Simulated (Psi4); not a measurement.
# BNH2F2 (SMILES NB(F)F): wB97M-V/6-31G(d) (spherical functions, sweep point 7), part 2 of 2

Psi4 1.11. The steps go on from the part before.

### 3 The triplet, same level

The input, bf2h2n.dat:

```
memory 1600 mb

molecule {
  0 3
  N     -0.39816529     1.29937568    -0.29630906
  B      0.36906351    -1.16161465     0.22903481
  F     -1.26120322    -2.88391104     1.05881355
  F      2.75843322    -1.87423037    -0.08069131
  H      0.80313360     2.62577445    -0.92350916
  H     -2.19170436     1.87347448    -0.07445521
  units bohr
  symmetry c1
}

set reference uks
set puream true
set scf_type pk
set dft_radial_points 99
set dft_spherical_points 590
set d_convergence 1e-10
set e_convergence 1e-10
set maxiter 150

E = energy('wb97m-v/6-31G*')
```

On the command line:

```sh
$ psi4 -n 1 bf2h2n.dat bf2h2n.out
```

bf2h2n.out:

```text
Psi4 1.11 release

   => Loading Basis Set <=

    Name: 6-31G*
    Role: ORBITAL
    Keyword: BASIS

         ---------------------------------------------------------
                                   SCF
                              UKS Reference
                        1 Threads,   1525 MiB Core
         ---------------------------------------------------------

  ==> Geometry <==

    Molecular point group: c1
    Full point group: C1

    Geometry (in Bohr), charge = 0, multiplicity = 3:

       Center              X                  Y                   Z               Mass
    ------------   -----------------  -----------------  -----------------  -----------------
         N           -0.790832758624     2.536686759176    -0.541588628423    14.003074004430
         B           -0.023603958624     0.075696429176    -0.016244758423    11.009305360000
         F           -1.653870688624    -1.646599960824     0.813533981577    18.998403162730
         F            2.365765751376    -0.636919290824    -0.325970878423    18.998403162730
         H            0.410466131376     3.863085529176    -1.168788728423     1.007825032230
         H           -2.584371828624     3.110785559176    -0.319734778423     1.007825032230

  Running in c1 symmetry.

  Rotational constants: A =      0.33320  B =      0.32080  C =      0.16344 [cm^-1]
  Rotational constants: A =   9989.17731  B =   9617.33186  C =   4899.86425 [MHz]
  Nuclear repulsion =  112.807430897281947

  Charge       = 0
  Multiplicity = 3
  Electrons    = 32
  Nalpha       = 17
  Nbeta        = 15

  ==> Algorithm <==

  SCF Algorithm Type is PK.
  DIIS enabled.
  MOM disabled.
  Fractional occupation disabled.
  Guess Type is SAD.
  Energy threshold   = 1.00e-10
  Density threshold  = 1.00e-10
  Integral threshold = 1.00e-12

  ==> Primary Basis <==

  Basis Set: 6-31G*
    Blend: 6-31G*
    Number of shells: 28
    Number of basis functions: 60
    Number of Cartesian functions: 64
    Spherical Harmonics?: true
    Max angular momentum: 2

  ==> DFT Potential <==

   => LibXC <=

    Version 7.1.2

   => Composite Functional: WB97M-V <=

    wB97M-V Hyb-GGA Exchange-Correlation Functional

    Deriv               =              1
    GGA                 =           TRUE
    Meta                =           TRUE

    Exchange Hybrid     =           TRUE
    MP2 Hybrid          =          FALSE

   => Exchange-Correlation Functionals <=

    1.0000   wB97M-V exchange-correlation functional

   => Exact (HF) Exchange <=

    0.8500            HF,LR [omega = 0.3000]
    0.1500               HF

   => LibXC Density Thresholds  <==

    XC_HYB_MGGA_XC_WB97M_V:  1.00E-13

   => VV10 Non-Local Parameters <=

    VV10 B              =     6.0000E+00
    VV10 C              =     1.0000E-02

   => Molecular Quadrature <=

    Radial Scheme          =       TREUTLER
    Pruning Scheme         =           NONE
    Nuclear Scheme         =       TREUTLER

    Blocking Scheme        =         OCTREE
    BS radius alpha        =              1
    Pruning alpha          =              1
    Radial Points          =             99
    Spherical Points       =            590
    Total Points           =         333468
    Total Blocks           =           2449
    Max Points             =            256
    Max Functions          =             59
    Weights Tolerance      =       1.00E-15

  ==> Integral Setup <==

  Using in-core PK algorithm.
   Calculation information:
      Number of atoms:                   6
      Number of AO shells:              28
      Number of primitives:             68
      Number of atomic orbitals:        64
      Number of basis functions:        60

      Integral cutoff                 1.00e-12
      Number of threads:                 1

  Performing in-core PK
  Using 5026095 doubles for integral storage.
  We computed 80181 shell quartets total.
  Whereas there are 82621 unique shell quartets.

  Computing range-separated integrals for PK
  We computed 80181 wK shell quartets total.
  Whereas there are 82621 wK unique shell quartets.

  ==> DiskJK: Disk-Based J/K Matrices <==

    J tasked:                  Yes
    K tasked:                  Yes
    wK tasked:                 Yes
    Omega:               3.000E-01
    Memory [MiB]:               98
    Schwarz Cutoff:          1E-12

  Cached 50.0% of DFT collocation blocks in 0.616 [GiB].

  Minimum eigenvalue in the overlap matrix is 1.3668301432E-02.
  Reciprocal condition number of the overlap matrix is 3.1684714758E-03.
    Using symmetric orthogonalization.

  ==> Pre-Iterations <==

  SCF Guess: Superposition of Atomic Densities via on-the-fly atomic UHF (no occupation information).

   -------------------------
    Irrep   Nso     Nmo
   -------------------------
     A         60      60
   -------------------------
    Total      60      60
   -------------------------

  ==> Iterations <==

                        Total Energy        Delta E     RMS |[F,P]|

   @UKS iter SAD:  -279.83659014374666   -2.79837e+02   0.00000e+00
   @UKS iter   1:  -280.15806770998432   -3.21478e-01   7.80738e-03 ADIIS/DIIS
   @UKS iter   2:  -280.20219462409455   -4.41269e-02   6.57517e-03 ADIIS/DIIS
   @UKS iter   3:  -280.24708439798133   -4.48898e-02   8.89516e-04 ADIIS/DIIS
   @UKS iter   4:  -280.24817628692267   -1.09189e-03   2.71090e-04 ADIIS/DIIS
   @UKS iter   5:  -280.24838842828876   -2.12141e-04   9.58870e-05 DIIS
   @UKS iter   6:  -280.24842760992135   -3.91816e-05   3.93017e-05 DIIS
   @UKS iter   7:  -280.24844199340168   -1.43835e-05   1.51536e-05 DIIS
   @UKS iter   8:  -280.24844468262120   -2.68922e-06   4.32244e-06 DIIS
   @UKS iter   9:  -280.24844495081066   -2.68189e-07   1.85124e-06 DIIS
   @UKS iter  10:  -280.24844507500535   -1.24195e-07   1.72429e-06 DIIS
   @UKS iter  11:  -280.24844495534904    1.19656e-07   1.33660e-06 DIIS
   @UKS iter  12:  -280.24844479572880    1.59620e-07   2.69504e-07 DIIS
   @UKS iter  13:  -280.24844479497744    7.51356e-10   1.33320e-07 DIIS
   @UKS iter  14:  -280.24844479497301    4.43379e-12   1.74627e-08 DIIS
   @UKS iter  15:  -280.24844479497460   -1.59162e-12   9.88297e-09 DIIS
   @UKS iter  16:  -280.24844479497557   -9.66338e-13   5.04019e-09 DIIS
   @UKS iter  17:  -280.24844479497665   -1.08002e-12   4.51687e-09 DIIS
   @UKS iter  18:  -280.24844479497824   -1.59162e-12   3.65049e-09 DIIS
   @UKS iter  19:  -280.24844479498091   -2.67164e-12   1.31732e-09 DIIS
   @UKS iter  20:  -280.24844479498080    1.13687e-13   4.74501e-10 DIIS
   @UKS iter  21:  -280.24844479498125   -4.54747e-13   1.95462e-10 DIIS
   @UKS iter  22:  -280.24844479498091    3.41061e-13   1.01968e-10 DIIS
   @UKS iter  23:  -280.24844479498091    0.00000e+00   6.05644e-11 DIIS
  Energy and wave function converged.

  ==> Post-Iterations <==

   Electrons on quadrature grid:
      Nalpha   =   16.9999997584 ; deviation = -2.416e-07
      Nbeta    =   14.9999997620 ; deviation = -2.380e-07
      Ntotal   =   31.9999995203 ; deviation = -4.797e-07

   @Spin Contamination Metric:   4.217727862E-03
   @S^2 Expected:                2.000000000E+00
   @S^2 Observed:                2.004217728E+00
   @S   Expected:                1.000000000E+00
   @S   Observed:                1.000000000E+00

    Orbital Energies [Eh]
    ---------------------

    Alpha Occupied:

       1A    -24.837624     2A    -24.837614     3A    -14.663758
       4A     -6.877115     5A     -1.277246     6A     -1.250573
       7A     -1.125917     8A     -0.737863     9A     -0.717322
      10A     -0.586664    11A     -0.577542    12A     -0.545861
      13A     -0.500645    14A     -0.475114    15A     -0.467928
      16A     -0.442034    17A     -0.063990

    Alpha Virtual:

      18A      0.097248    19A      0.152793    20A      0.269944
      21A      0.334054    22A      0.434846    23A      0.514185
      24A      0.612029    25A      0.682409    26A      0.718183
      27A      0.727690    28A      0.748317    29A      0.884232
      30A      0.891737    31A      1.042902    32A      1.213621
      33A      1.256696    34A      1.282012    35A      1.335837
      36A      1.450658    37A      1.453610    38A      1.519378
      39A      1.544842    40A      1.584603    41A      1.644360
      42A      1.650086    43A      1.768230    44A      1.879588
      45A      1.935361    46A      2.018933    47A      2.055507
      48A      2.101942    49A      2.122829    50A      2.124183
      51A      2.152167    52A      2.230796    53A      2.279502
      54A      2.525240    55A      2.541848    56A      2.605841
      57A      2.890127    58A      3.082837    59A      3.244110
      60A      3.463954

    Beta Occupied:

       1A    -24.832954     2A    -24.832937     3A    -14.643606
       4A     -6.868355     5A     -1.266604     6A     -1.240554
       7A     -1.070020     8A     -0.717465     9A     -0.686791
      10A     -0.576094    11A     -0.538683    12A     -0.492963
      13A     -0.468248    14A     -0.437218    15A     -0.432601

    Beta Virtual:

      16A     -0.137962    17A      0.112022    18A      0.164792
      19A      0.248147    20A      0.298388    21A      0.336995
      22A      0.432609    23A      0.546408    24A      0.637591
      25A      0.693639    26A      0.743629    27A      0.769309
      28A      0.794292    29A      0.913447    30A      0.925100
      31A      1.052912    32A      1.247203    33A      1.323541
      34A      1.329559    35A      1.345140    36A      1.455279
      37A      1.478584    38A      1.522471    39A      1.561125
      40A      1.601717    41A      1.684163    42A      1.714661
      43A      1.792659    44A      1.889630    45A      1.962543
      46A      2.024636    47A      2.066522    48A      2.114166
      49A      2.126122    50A      2.146022    51A      2.194615
      52A      2.285369    53A      2.296345    54A      2.574975
      55A      2.578920    56A      2.636563    57A      2.916102
      58A      3.100191    59A      3.251876    60A      3.472999

    Final Occupation by Irrep:
              A
    DOCC [    15 ]
    SOCC [     2 ]
    NA   [    17 ]
    NB   [    15 ]

  @UKS Final Energy:  -280.24844479498091

   => Energetics <=

    Nuclear Repulsion Energy =            112.8074308972819466
    One-Electron Energy =                -612.1490145042159838
    Two-Electron Energy =                 242.7475486602218098
    DFT Exchange-Correlation Energy =     -23.7862418134062530
    Empirical Dispersion Energy =           0.0000000000000000
    VV10 Nonlocal Energy =                  0.1318319651375492
    Total Energy =                       -280.2484447949809123

  UHF NO Occupations:
  HONO-2 :   15  A 1.9991611
  HONO-1 :   16  A 1.0000000
  HONO-0 :   17  A 1.0000000
  LUNO+0 :   18  A 0.0008389
  LUNO+1 :   19  A 0.0004399
  LUNO+2 :   20  A 0.0002747
  LUNO+3 :   21  A 0.0002625

Computation Completed

Properties will be evaluated at   0.000000,   0.000000,   0.000000 [a0]

Properties computed using the SCF density matrix

 Multipole Moments:

 ------------------------------------------------------------------------------------
     Multipole            Electronic (a.u.)      Nuclear  (a.u.)        Total (a.u.)
 ------------------------------------------------------------------------------------

 L = 1.  Multiply by 2.5417464519 to convert [e a0] to [Debye]
 Dipole X            :          0.6422662           -1.4206992           -0.7784331
 Dipole Y            :         -2.0603709            4.5574873            2.4971164
 Dipole Z            :          0.4398429           -0.9727998           -0.5329569
 Magnitude           :                                                    2.6693803

 ------------------------------------------------------------------------------------

	total time  =        244 seconds =       4.07 minutes

    Psi4 run time: 0:04:03.82
```

Wall time 4.1 min (1 thread of Intel Xeon Platinum 8259CL at 2.50GHz (Skylake/Cascade Lake), shared host); peak memory 0.91 GiB.

### 4 What came out

The summary covers parts 1 to 2.

Level: wB97M-V/6-31G* (spherical functions, sweep point 7).

| quantity | value |
| --- | --- |
| singlet: total energy | -280.56997 Eh |
| singlet: dipole moment | 2.62 D |
| singlet: HOMO energy | -10.57 eV |
| singlet: LUMO energy | 4.45 eV |
| singlet: HOMO–LUMO gap | 15.02 eV |
| triplet: total energy | -280.24844 Eh |
| triplet: dipole moment | 6.78 D |
| triplet: HOMO energy (highest over α and β) | -1.74 eV |
| triplet: ⟨S²⟩ | 2.004 |
| vertical energy of the triplet above the singlet | 8.749 eV |

In words: At this shape the triplet lies 8.75 eV (202 kcal/mol) above the singlet.
